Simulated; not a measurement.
# PaS (rocksalt): a single-point run

Aim: a sound single-point run of PaS (rocksalt). The structure is shown as the input types it.

Method: DFT PBE, scalar-relativistic, plane waves, PAW.

### 1 The system as given

The structure is cubic, space group Fm-3m (No. 225). The conventional cell has a = 5.506 Å, b = 5.506 Å, c = 5.506 Å, α = 90.00°, β = 90.00°, γ = 90.00°. Pa (site symmetry m-3m) is surrounded by 6 S at 2.75 Å. Around S (site symmetry m-3m) lie 6 Pa at 2.75 Å.

As a file:

```cif
data_structure
_symmetry_space_group_name_H-M 'Fm-3m'
_symmetry_Int_Tables_number 225
_cell_length_a 5.5062
_cell_length_b 5.5062
_cell_length_c 5.5062
_cell_angle_alpha 90.000
_cell_angle_beta 90.000
_cell_angle_gamma 90.000
_cell_volume 166.94
loop_
_atom_site_label
_atom_site_type_symbol
_atom_site_symmetry_multiplicity
_atom_site_Wyckoff_symbol
_atom_site_fract_x
_atom_site_fract_y
_atom_site_fract_z
_atom_site_occupancy
Pa1 Pa 4 b 0.50000 0.00000 0.00000 1
S1 S 4 a 0.00000 0.00000 0.00000 1
```

### 2 The calculation

input.yaml reads:

```yaml
crystal:
  lattice:
    - [0.0, 2.753114398, 2.753114398]
    - [2.753114398, 0.0, 2.753114398]
    - [2.753114398, 2.753114398, 0.0]
  atoms:
    - { symbol: Pa, position: [0.5, 0.5, 0.5], spin: 2.0 }
    - { symbol: S, position: [0.0, 0.0, 0.0] }
basis:
  ecutwfc: 420
  ecutrho_ratio: 2
kpoints:
  mp_grid: { grid: [10, 10, 10] }
hamiltonian:
  xc: pbe
scf:
  occupations: { method: gaussian, width: 0.05 }
  max_iter: 100
output:
  forces: true
  stress: true
magnetization:
  spin_polarized: true
```

Command:

```bash
> dft run input.yaml --threads 2 --pin off --max-ram 3072MiB --backend cpu --events-out ev --progress --plain --runs-dir out
```

What happens when this is run?

The run converged and reported no error, with warnings (cutoff below recommended, seeded moment not kept). Its log warns: «basis.ecutrho_ratio = 2 (ecutrho = 840 eV) is below the records' recommended 1680 eV»

In the input, basis.ecutrho_ratio is 2. What could go wrong: density grid too coarse. The run converged, but that does not make its result sound.

To check: set basis.ecutrho_ratio to 4.

Cost: of two timed runs behind this (inputs of 2 atoms), the shorter took 4.7 s of wall time and the longer 7.6 s, on 2 threads of Arm Neoverse V1. Among them: PBE single point, 4.7 s. The hosts were shared with other jobs. The program was a development build.
